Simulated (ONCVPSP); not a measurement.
**Copper: generating and testing an ONCV potential**

Task: generate the file, and judge it by its errors in other configurations, its logarithmic derivatives, its ghosts and its cutoff.

The numbers are computed with ONCVPSP 4.0.1 (LDA (Perdew-Wang 92), scalar-relativistic, spin-unpolarised reference atom).

### 1 The design

The settings as typed:

```json
{
  "element": "copper (Cu, Z = 29)",
  "type": "optimised norm-conserving Vanderbilt (ONCV)",
  "frozen core": "[Ne]",
  "valence charge": "19",
  "reference configuration": "3s2 3p6 3d10 4s1",
  "partial waves": "3s+4s: rc 1.25 bohr, ncon 4, nbas 9, qcut 11.7 1/bohr, 2 projectors; 3p: rc 0.95 bohr, ncon 5, nbas 9, qcut 11.3 1/bohr, 2 projectors, debl 3.6 Ha; 3d: rc 0.95 bohr, ncon 3, nbas 8, qcut 12.9 1/bohr, local",
  "local potential": "the d channel",
  "core correction": "Teter function, fcfact 1.75, rcfact 1.35"
}
```

The nodes and maxima of the atom's own shells, from an earlier all-electron run, set the scale for the radii.

All-electron outer shells of the reference configuration (LDA (PZ), scalar-relativistic, ld1.x):

```csv
shell,level (eV),outermost node (bohr),outermost maximum (bohr)
2p,-916.44,–,0.16
3s,-114.15,0.29,0.61
3p,-72.03,0.26,0.62
3d,-5.32,–,0.60
4s,-4.87,0.89,2.24
4p,-0.79,0.98,3.52
```

### 2 Generating the potential

The input, Cu.dat:

```
# ATOM AND REFERENCE CONFIGURATION
# atsym  z   nc   nv     iexc    psfile
  Cu 29.00    3    4  -001012      upf
#
#   n    l    f
    1    0    2.00
    2    0    2.00
    2    1    6.00
    3    0    2.00
    3    1    6.00
    3    2   10.00
    4    0    1.00
#
# PSEUDOPOTENTIAL AND OPTIMIZATION
# lmax
    2
#
#   l,   rc,      ep,       ncon, nbas, qcut
    0    1.25    0.00    4    9   11.70
    1    0.95    0.00    5    9   11.30
    2    0.95    0.00    3    8   12.90
#
# LOCAL POTENTIAL
# lloc, lpopt,  rc(5),   dvloc0
    2    5    0.95    0.00
#
# VANDERBILT-KLEINMAN-BYLANDER PROJECTORs
# l, nproj, debl
    0    2    0.30
    1    2    3.60
    2    0    2.20
#
# MODEL CORE CHARGE
# icmod, fcfact, rcfact
    3    1.75    1.35
#
# LOG DERIVATIVE ANALYSIS
# epsh1, epsh2, depsh
   -6.00    5.00    0.04
#
# OUTPUT GRID
# rlmax, drl
    6.00    0.01
#
# TEST CONFIGURATIONS
# ncnf
    4
# nvcnf
#   n    l    f
    4
    3    0    2.00
    3    1    6.00
    3    2   10.00
    4    0    0.00
#
    4
    3    0    2.00
    3    1    6.00
    3    2    9.00
    4    0    0.00
#
    4
    3    0    2.00
    3    1    6.00
    3    2    8.00
    4    0    0.00
#
    4
    3    0    2.00
    3    1    6.00
    3    2   10.00
    4    0    0.50
#
```

Started as:

```sh
$ oncvpsp.x < Cu.dat > Cu.out
```

Output in Cu.out (without the consistency checks and plot data):

```text
ONCVPSP  (Optimized Norm-Conservinng Vanderbilt PSeudopotential)
scalar-relativistic version 4.0.1

#   n    l    f        energy (Ha)
    1    0    2.00    -3.2461996E+02
    2    0    2.00    -3.8968717E+01
    2    1    6.00    -3.3678021E+01
    3    0    2.00    -4.1949477E+00
    3    1    6.00    -2.6471307E+00
    3    2   10.00    -1.9566612E-01
    4    0    1.00    -1.7853985E-01

Reference configufation results
  iterations    39
  all-electron total energy (Ha)   -1.65226354D+03

Begin loop to  construct optimized pseudo wave functions
and semi-local pseudopoentials for all angular momenta

Calculating optimized projector #   1

 for l=   0

    Fraction of norm inside rc  0.958398
    Optimizing pswf for qcut=  11.72 a_B^-1,  ecut=  68.63 Ha
    Residual kinetic energy error=  3.49D-08 Ha

    Energy error per electron        Cutoff
         Ha          eV             Ha
         0.01000     0.27211       28.33
         0.00100     0.02721       40.24
         0.00010     0.00272       49.00
         0.00001     0.00027       55.95

Calculating optimized projector #   2

 for l=   0

    Fraction of norm inside rc  0.036845
    Optimizing pswf for qcut=  11.72 a_B^-1,  ecut=  68.63 Ha
    Residual kinetic energy error=  3.31D-08 Ha

    Energy error per electron        Cutoff
         Ha          eV             Ha
         0.01000     0.27211        9.32
         0.00100     0.02721       32.21
         0.00010     0.00272       44.22
         0.00001     0.00027       53.18

   Wellstate for l =  1  n =  5
     eigenvalue =   0.9529
     asymptotic potential =   1.4529
     half-point radius =  4.4128

Calculating optimized projector #   1

 for l=   1

    Fraction of norm inside rc  0.774754
    Optimizing pswf for qcut=  11.28 a_B^-1,  ecut=  63.66 Ha
    Residual kinetic energy error=  7.71D-05 Ha

    Energy error per electron        Cutoff
         Ha          eV             Ha
         0.01000     0.27211       34.78
         0.00100     0.02721       43.36
         0.00010     0.00272       53.22
         0.00001     0.00027      266.70

Calculating optimized projector #   2

 for l=   1

    Fraction of norm inside rc  0.024760
    Optimizing pswf for qcut=  11.28 a_B^-1,  ecut=  63.66 Ha
    Residual kinetic energy error=  8.84D-06 Ha

    Energy error per electron        Cutoff
         Ha          eV             Ha
         0.01000     0.27211       24.67
         0.00100     0.02721       35.02
         0.00010     0.00272       43.57
         0.00001     0.00027       54.80

Calculating optimized projector #   1

 for l=   2

    Fraction of norm inside rc  0.561936
    Optimizing pswf for qcut=  12.91 a_B^-1,  ecut=  83.39 Ha
    Residual kinetic energy error=  3.83D-04 Ha

    Energy error per electron        Cutoff
         Ha          eV             Ha
         0.01000     0.27211       66.46
         0.00100     0.02721       78.00
         0.00010     0.00272      245.21

Construct Vanderbilt / Kleinmman-Bylander projectors

B matrix Hermiticity error, ll=   0
   1   2    4.2434E-04

  Orthonormal projector coefficients -4.1286E+01  1.6813E+01

B matrix Hermiticity error, ll=   1
   1   2   -3.8623E-04

  Orthonormal projector coefficients  1.0565E+01 -6.1782E+00

Model core correction analysis
  based on d2Exc/dn_idn_j

d2excae - all-electron derivatives

   -4.111604D-02   -3.848420D-02   -2.743010D-02   -1.784614D-03
   -3.848430D-02   -3.698857D-02   -2.694409D-02   -2.188155D-03
   -2.743036D-02   -2.694427D-02   -2.406293D-02   -7.434485D-03
   -1.784612D-03   -2.188100D-03   -7.431552D-03   -3.348891D-02

d2excps - pseudofunction derivatives with no core correction

   -4.711254D-02   -4.140588D-02   -3.050858D-02   -2.181902D-03
   -4.140627D-02   -3.950236D-02   -3.043677D-02   -2.341419D-03
   -3.050890D-02   -3.043696D-02   -2.623770D-02   -7.523888D-03
   -2.181987D-03   -2.341368D-03   -7.520956D-03   -3.351363D-02

rms 2nd derivative error    2.595820E-03

rmatch, rhocmatch    0.3521   76.9051

Teter function model core charge with specified parameters

d2excps - pseudofunction derivatives with core correction

   -4.199373D-02   -3.910409D-02   -2.943568D-02   -1.920823D-03
   -3.910413D-02   -3.814672D-02   -2.970715D-02   -2.226591D-03
   -2.943586D-02   -2.970731D-02   -2.580792D-02   -7.471516D-03
   -1.920823D-03   -2.226535D-03   -7.468584D-03   -3.350028D-02

rms 2nd derivative error    1.352803E-03

Pseudoatom total energy -195.872408

Diagnostic tests using Vanderbilt-Kleinman-Bylander pseudopotentials
  1 or more projectors used as specified by nproj input data

   l    rcore       rmatch      e in        delta e   norm test  slope test

   0   1.2513936   1.2893886  -4.1949477   0.0000105   1.0001570   1.0001366
   0   1.2513936   1.2893886  -0.1785398   0.0000048   1.0000454   1.0000366

   1   0.9503571   0.9792120  -2.6471307   0.0001304   1.0003203   1.0004143
   1   0.9503571   0.9792120   0.9528693   0.0000061   1.0003516   1.0003516

   2   0.9503571   0.9792120  -0.1956661  -0.0000998   0.9999516   0.9997729

 Testing for bound ghosts
   n   l    E NL Schr. Eq   E Basis Diag.   E Cutoff

       0                      -30.806834    223.93  WARNING - GHOST(-)
   1   0       -4.194937       -4.194831    223.93
   2   0       -0.178535       -0.011746    223.93

   2   1       -2.647000       -2.646603    437.73

 Testing for highly-localized positive-energy ghosts
       l    <radius>/rc     E Basis Diag.   E Cutoff

Test configuration 0

   n   l     f        eae           eps        diff
   1   0  2.0000 -324.61996195
   2   0  2.0000  -38.96871653
   2   1  6.0000  -33.67802090
   3   0  2.0000   -4.19494765   -4.19493719    1.05D-05
   3   1  6.0000   -2.64713068   -2.64700030    1.30D-04
   3   2 10.0000   -0.19566612   -0.19576597   -9.98D-05
   4   0  1.0000   -0.17853985   -0.17853506    4.79D-06

    Total energies and differences
      AE_ref= -1.65226354D+03  AE_tst= -1.65226354D+03  dif=  0.00D+00
      PS_ref= -1.95872408D+02  PS_tst= -1.95872408D+02  dif= -7.67D-13
      PSP excitation error=  7.67D-13

Test configuration 1

   n   l     f        eae           eps        diff
   1   0  2.0000 -324.93950587
   2   0  2.0000  -39.27851046
   2   1  6.0000  -33.98869132
   3   0  2.0000   -4.51415194   -4.51340465    7.47D-04
   3   1  6.0000   -2.96742625   -2.96668416    7.42D-04
   3   2 10.0000   -0.51474213   -0.51478322   -4.11D-05

    Total energies and differences
      AE_ref= -1.65226354D+03  AE_tst= -1.65195377D+03  dif=  3.10D-01
      PS_ref= -1.95872408D+02  PS_tst= -1.95562699D+02  dif=  3.10D-01
      PSP excitation error=  5.34D-05

Test configuration 2

   n   l     f        eae           eps        diff
   1   0  2.0000 -325.56606652
   2   0  2.0000  -39.91728589
   2   1  6.0000  -34.62600406
   3   0  2.0000   -5.13741963   -5.13975470   -2.34D-03
   3   1  6.0000   -3.58579148   -3.58757606   -1.78D-03
   3   2  9.0000   -1.10195248   -1.10335238   -1.40D-03

    Total energies and differences
      AE_ref= -1.65226354D+03  AE_tst= -1.65115671D+03  dif=  1.11D+00
      PS_ref= -1.95872408D+02  PS_tst= -1.94764939D+02  dif=  1.11D+00
      PSP excitation error= -6.39D-04

Test configuration 3

psatom: WARNING lschvkbb convergence error n,l,iter=   3   2   3
ea(ii),et,emin,emax -1.957660E-01 -2.153426E-01 -2.153426E-01 -2.153426E-01
run_config: WARNING for fully non-local PS atom, stg. 1
 WARNING no output for configuration 4

Test configuration 4

   n   l     f        eae           eps        diff
   1   0  2.0000 -324.77185203
   2   0  2.0000  -39.11635318
   2   1  6.0000  -33.82604311
   3   0  2.0000   -4.34683201   -4.34648371    3.48D-04
   3   1  6.0000   -2.79953617   -2.79913100    4.05D-04
   3   2 10.0000   -0.34780637   -0.34788196   -7.56D-05
   4   0  0.5000   -0.30830996   -0.30827328    3.67D-05

    Total energies and differences
      AE_ref= -1.65226354D+03  AE_tst= -1.65214225D+03  dif=  1.21D-01
      PS_ref= -1.95872408D+02  PS_tst= -1.95751161D+02  dif=  1.21D-01
      PSP excitation error=  3.42D-05
```

Wall time 3.1 s (1 thread, shared host).

Partial waves on a coarse radial grid (AE all-electron, PS pseudo):

```
r (bohr)    3s AE   3s PS    3p AE   3p PS
   0.062   0.0774  0.1702  -0.4266  0.0345
   0.125  -0.6016  0.3422  -0.6560  0.1351
   0.188  -0.6600  0.5114  -0.4622  0.2880
   0.250  -0.3003  0.6720  -0.0698  0.4716
   0.312   0.1877  0.8216   0.3490  0.6671
   0.375   0.6413  0.9566   0.7100  0.8556
   0.438   0.9811  1.0676   0.9735  1.0148
   0.500   1.1920  1.1478   1.1370  1.1304
   0.562   1.2972  1.1956   1.2206  1.2012
   0.625   1.3200  1.2095   1.2420  1.2271
   0.688   1.2836  1.1901   1.2178  1.2110
   0.750   1.2106  1.1426   1.1641  1.1623
   0.812   1.1165  1.0730   1.0923  1.0920
   0.875   1.0107  0.9864   1.0093  1.0090
   0.938   0.9029  0.8910   0.9222  0.9219
   1.000   0.7998  0.7949   0.8368  0.8366
   1.062   0.7028  0.7011   0.7543  0.7541
   1.125   0.6121  0.6117   0.6751  0.6749
   1.188   0.5303  0.5302   0.6015  0.6013
   1.250   0.4584  0.4583   0.5349  0.5348
   1.312   0.3947  0.3947   0.4744  0.4742
   1.375   0.3380  0.3380   0.4188  0.4187
   1.438   0.2887  0.2887   0.3689  0.3688
   1.500   0.2466  0.2466   0.3250  0.3249
   1.562   0.2103  0.2103   0.2860  0.2859
   1.625   0.1785  0.1785   0.2507  0.2506
```

Densities times 4π (e/bohr³); a dash where the program caps the true core:

```
r (bohr)  pseudo valence  true core  model core
   0.062           17.42          –       127.5
   0.188           34.93          –       81.43
   0.312            65.6      152.6       32.33
   0.438           83.49      16.97       6.891
   0.562           72.19      1.798      0.6092
   0.688           47.46     0.1786      0.0029
   0.812            27.4    0.01828     0.00259
   0.938            15.5   0.001822   1.474e-05
   1.062           9.049  0.0001918   0.0001174
   1.188            5.35   1.97e-05   2.733e-07
   1.312           3.296  2.133e-06   1.167e-05
   1.438           2.098  2.384e-07           0
   1.562           1.399          0           0
```

### 3 The configuration tests of the same run

1 test gave no usable energy difference (3s2 3p6 3d8 4s0).

Excitation and ionisation energies from 3s2 3p6 3d10 4s1, with the error of the potential.

| valence configuration | charge | ΔE all-electron (eV) | error AE − PS (meV) |
| --- | --- | --- | --- |
| 3s2 3p6 3d10 4s0 | +1 | 8.429 | +1.5 |
| 3s2 3p6 3d9 4s0 | +2 | 30.118 | -17 |
| 3s2 3p6 3d10 4s0.5 | +0.5 | 3.300 | +0.9 |

### 4 Scattering by logarithmic derivatives

Taken from the files of the generation run. The phase is arctan(r·R′/R) of the radial function R, unwrapped, with energies in Ha. A pole is an energy at which the radial function vanishes at the test radius. The pseudo phase is shifted by a multiple of π to meet the all-electron one at the reference energy. Levels narrower than the energy grid can be missing from the poles. The last column is the largest difference on the grid between −0.5 and +0.5 Ha.

| channel | radius (bohr) | reference (Ha) | poles AE | poles PS | window around the reference with phases within 0.05 rad (Ha) | largest difference near zero (rad) |
| --- | --- | --- | --- | --- | --- | --- |
| s | 1.27 | -0.18 | -3.65 | -3.65 | the whole range | 0.000 |
| p | 0.96 | -2.65 | 0.15 | 0.15 | the whole range | 0.000 |
| d | 0.96 | -0.20 | 2.35 | 2.75 | -1.6 to 3.1 | 0.005 |

Phases (rad) along the scan:

```
E (Ha)    d AE    d PS    p AE    p PS
 -5.96   1.113   1.141   0.646   0.645
 -5.40   1.073   1.104   0.402   0.400
 -4.84   1.022   1.057   0.045   0.043
 -4.28   0.955   0.995  -0.385  -0.386
 -3.72   0.864   0.910  -0.762  -0.762
 -3.16   0.732   0.785  -1.026  -1.026
 -2.60   0.533   0.593  -1.202  -1.202
 -2.04   0.227   0.287  -1.322  -1.322
 -1.48  -0.196  -0.155  -1.409  -1.409
 -0.92  -0.633  -0.621  -1.476  -1.476
 -0.36  -0.963  -0.963  -1.530  -1.530
  0.20  -1.182  -1.180  -1.575  -1.575
  0.76  -1.329  -1.320  -1.614  -1.614
  1.32  -1.434  -1.417  -1.651  -1.651
  1.88  -1.514  -1.489  -1.685  -1.685
  2.44  -1.580  -1.545  -1.719  -1.719
  3.00  -1.638  -1.591  -1.754  -1.754
  3.56  -1.691  -1.630  -1.791  -1.792
  4.12  -1.744  -1.666  -1.831  -1.833
  4.68  -1.800  -1.699  -1.876  -1.880
```

### 5 Convergence and ghost test

Read off the output, the cutoffs (Ha) at which the residual kinetic energy of the hardest occupied pseudo-wave falls to 1 and 0.1 mHa per electron: 78 Ha and 245 Ha.

The program's own ghost test: GHOST(-) flagged for s at -838.3 eV; no localised positive-energy state flagged.

Cutoff (Ha) at which the first wave of each channel reaches a given error (Ha per electron):

```
  error     s      p      d
1.0e-02  28.3   34.8   66.5
3.2e-03  34.8   39.2   72.8
1.0e-03  40.2   43.4   78.0
3.2e-04  44.9   47.2   86.9
1.0e-04  49.0   53.2  245.2
3.2e-05  52.6  172.6  367.7
```

### 6 Results

| quantity | value |
| --- | --- |
| cutoffs for 1 and 0.1 mHa per electron, occupied waves | 78 Ha and 245 Ha |
| bound ghosts | s at -838.30 eV |
| GHOST(+) flags | none at low energy |
| largest test error (AE − PS) | -17 meV, for 3s2 3p6 3d9 4s0 (1 test unsolved) |
| largest phase difference near zero energy, channels read | 0.005 rad |
| rms error of d²Exc/dn², without and with the model core | 2.60 and 1.35 mHa |

In words: It has a bound ghost (s), a state that the atom doesn't have, and that rules the file out. The worst unpolarised test, 3s2 3p6 3d9 4s0, is off by 17 meV on 30.1 eV; by total energies transferability rates as good where solved. Atomic tests can pass in spite of a ghost, since they solve only for the levels asked. Of the tests 1 gave no usable energy difference, which is a warning in itself. It counts as very hard, with 78 Ha needed at the looser tolerance. The tighter tolerance needs 245 Ha, and converged work needs a cutoff nearer that. At the looser tolerance the 3d wave is the slowest; 3p needs 43 Ha. Near zero energy the phases of the channels with partial waves agree within 0.005 rad.
